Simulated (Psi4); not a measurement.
# UMP2/cc-pVQZ (density fitting, density fitting for correlation, sweep point 6) run of SiF3 (trifluorosilyl)

Aim: the vertical ionisation energy of SiF3 (trifluorosilyl) at UMP2/cc-pVQZ (density fitting, density fitting for correlation, sweep point 6), from 2 runs. 

The results are computed with Psi4 1.11.

**1. Starting point**

SiF3 has 4 atoms, charge 0, and is taken as a doublet. As SMILES, `F[Si](F)F`. The coordinates come from a GFN2-xTB relaxation.

Bond lengths: F1–Si2 1.590 Å, Si2–F3 1.590 Å, Si2–F4 1.590 Å. Angles: F1–Si2–F3 104.5°, F1–Si2–F4 104.3°, F3–Si2–F4 104.5°.

**2. A single-point energy at UMP2/cc-pVQZ (density fitting, density fitting for correlation, sweep point 6)**

Contents of f3si.inp:

```
memory 1600 MB

molecule {
  0 2
  F      0.787890    -0.508980     1.119030
  Si    -0.325240     0.244050     0.268860
  F     -0.962750    -0.889100    -0.646850
  F      0.500100     1.154030    -0.741040
  symmetry c1
}

set globals {
  basis cc-pVQZ
  reference uhf
  puream true
  scf_type df
  num_frozen_docc 0
  maxiter 150
}

result, w = energy("mp2", return_wfn=True)
```

Command:

```
$ psi4 -n 1 f3si.inp f3si.out
```

f3si.out:

```text
[...]
  Running in c1 symmetry.
[...]
  Nuclear repulsion =  176.933542927181890
[...]
  Multiplicity = 2
[...]
  Nalpha       = 21
  Nbeta        = 20
[...]
    Number of basis functions: 224
[...]
   @DF-UHF iter   1:  -587.47969219094273   -9.75787e-01   2.34327e-03 DIIS/ADIIS
[...]
   @DF-UHF iter  11:  -587.57657979794249   -2.88765e-11   8.48136e-09 DIIS
[...]
   @S^2 Observed:                7.519310792E-01
[...]
    Orbital Energies [Eh]
    ---------------------
    Alpha Occupied:
       1A    -68.914404     2A    -26.317101     3A    -26.316906
       4A    -26.316825     5A     -6.249831     6A     -4.360234
       7A     -4.353533     8A     -4.353526     9A     -1.643166
      10A     -1.613457    11A     -1.613210    12A     -0.835851
      13A     -0.754445    14A     -0.754220    15A     -0.731630
      16A     -0.702900    17A     -0.702760    18A     -0.670841
      19A     -0.670633    20A     -0.654891    21A     -0.446240
    Alpha Virtual:
      22A      0.103029    23A      0.103273    24A      0.145885
      25A      0.191799    26A      0.259673    27A      0.259980
[...]
  @DF-UHF Final Energy:  -587.57657979794249
   => Energetics <=
    Nuclear Repulsion Energy =            176.9335429271818896
    One-Electron Energy =               -1171.7154435736886171
    Two-Electron Energy =                 407.2053208485643268
    Total Energy =                       -587.5765797979424860
  UHF NO Occupations:
  HONO-2 :   19  A 1.9998586
  HONO-1 :   20  A 1.9994059
[...]
 Multipole Moments:
 ------------------------------------------------------------------------------------
     Multipole            Electronic (a.u.)      Nuclear  (a.u.)        Total (a.u.)
 ------------------------------------------------------------------------------------
 L = 1.  Multiply by 2.5417464519 to convert [e a0] to [Debye]
 Dipole X            :         -0.1498161           -0.4104166           -0.5602328
 Dipole Y            :          0.1106254            0.3079639            0.4185893
 Dipole Z            :          0.1228173            0.3392714            0.4620887
 Magnitude           :                                                    0.8382146
[...]
```

It took 7.2 s on 1 thread of Intel Xeon Platinum 8488C (Sapphire Rapids), shared host; peak memory 0.53 GiB.

**3. The singlet cation, same level**

Contents of job.in:

```
memory 1.6 GB

molecule geom {
  1 1
  F      0.787890    -0.508980     1.119030
  Si    -0.325240     0.244050     0.268860
  F     -0.962750    -0.889100    -0.646850
  F      0.500100     1.154030    -0.741040
  symmetry c1
}

set {
  puream true
  scf_type df
  num_frozen_docc 0
}

result, w = energy('mp2/cc-pVQZ', return_wfn=True)
print_variables()
```

Command:

```
$ psi4 -n 1 job.in job.out
```

job.out:

```text
[...]
  Running in c1 symmetry.
[...]
  Nuclear repulsion =  176.933542927181890
[...]
  Multiplicity = 1
[...]
  Nalpha       = 20
  Nbeta        = 20
[...]
    Number of basis functions: 224
[...]
   @DF-RHF iter   1:  -587.02809381232510   -5.24189e-01   2.54637e-03 ADIIS/DIIS
[...]
   @DF-RHF iter  11:  -587.16039543382294   -8.29914e-12   4.06993e-09 DIIS
[...]
    Orbital Energies [Eh]
    ---------------------
    Doubly Occupied:
       1A    -69.295150     2A    -26.600044     3A    -26.599779
       4A    -26.599676     5A     -6.617362     6A     -4.727669
       7A     -4.724090     8A     -4.724079     9A     -1.907022
      10A     -1.875913    11A     -1.875625    12A     -1.089806
      13A     -1.009304    14A     -1.009094    15A     -0.982087
      16A     -0.953639    17A     -0.953534    18A     -0.933831
      19A     -0.933558    20A     -0.920467
[...]
  @DF-RHF Final Energy:  -587.16039543382294
   => Energetics <=
    Nuclear Repulsion Energy =            176.9335429271818896
    One-Electron Energy =               -1159.5244201837035689
    Two-Electron Energy =                 395.4304818226987663
    Total Energy =                       -587.1603954338229414
[...]
 Multipole Moments:
 ------------------------------------------------------------------------------------
     Multipole            Electronic (a.u.)      Nuclear  (a.u.)        Total (a.u.)
 ------------------------------------------------------------------------------------
 L = 1.  Multiply by 2.5417464519 to convert [e a0] to [Debye]
 Dipole X            :         -1.0989931           -0.4104166           -1.5094098
 Dipole Y            :          0.8240858            0.3079639            1.1320497
 Dipole Z            :          0.9081588            0.3392714            1.2474302
 Magnitude           :                                                    2.2618436
[...]
```

It took 5.4 s on 1 thread of Intel Xeon Platinum 8488C (Sapphire Rapids), shared host; peak memory 0.51 GiB.

**4. Outcome**

Level: UMP2/cc-pVQZ (density fitting, density fitting for correlation, sweep point 6).

| quantity | value |
| --- | --- |
| doublet SiF3: total energy | -588.63740 Eh |
| doublet SiF3: HOMO energy (Hartree–Fock orbitals) (highest over α and β) | -12.14 eV |
| doublet SiF3: LUMO energy (Hartree–Fock orbitals) (lowest over α and β) | 0.09 eV |
| doublet SiF3: correlation energy | -1060.8 mEh |
| doublet SiF3: ⟨S²⟩ of the reference determinant | 0.752 |
| singlet cation: total energy | -588.23247 Eh |
| singlet cation: HOMO energy (Hartree–Fock orbitals) | -25.05 eV |
| singlet cation: LUMO energy (Hartree–Fock orbitals) | -10.45 eV |
| singlet cation: HOMO–LUMO gap (Hartree–Fock orbitals) | 14.60 eV |
| singlet cation: correlation energy | -1072.1 mEh |
| vertical ionisation energy (to the singlet cation) | 11.019 eV |

What this shows: The vertical ionisation energy comes to 11.02 eV (254 kcal/mol). 
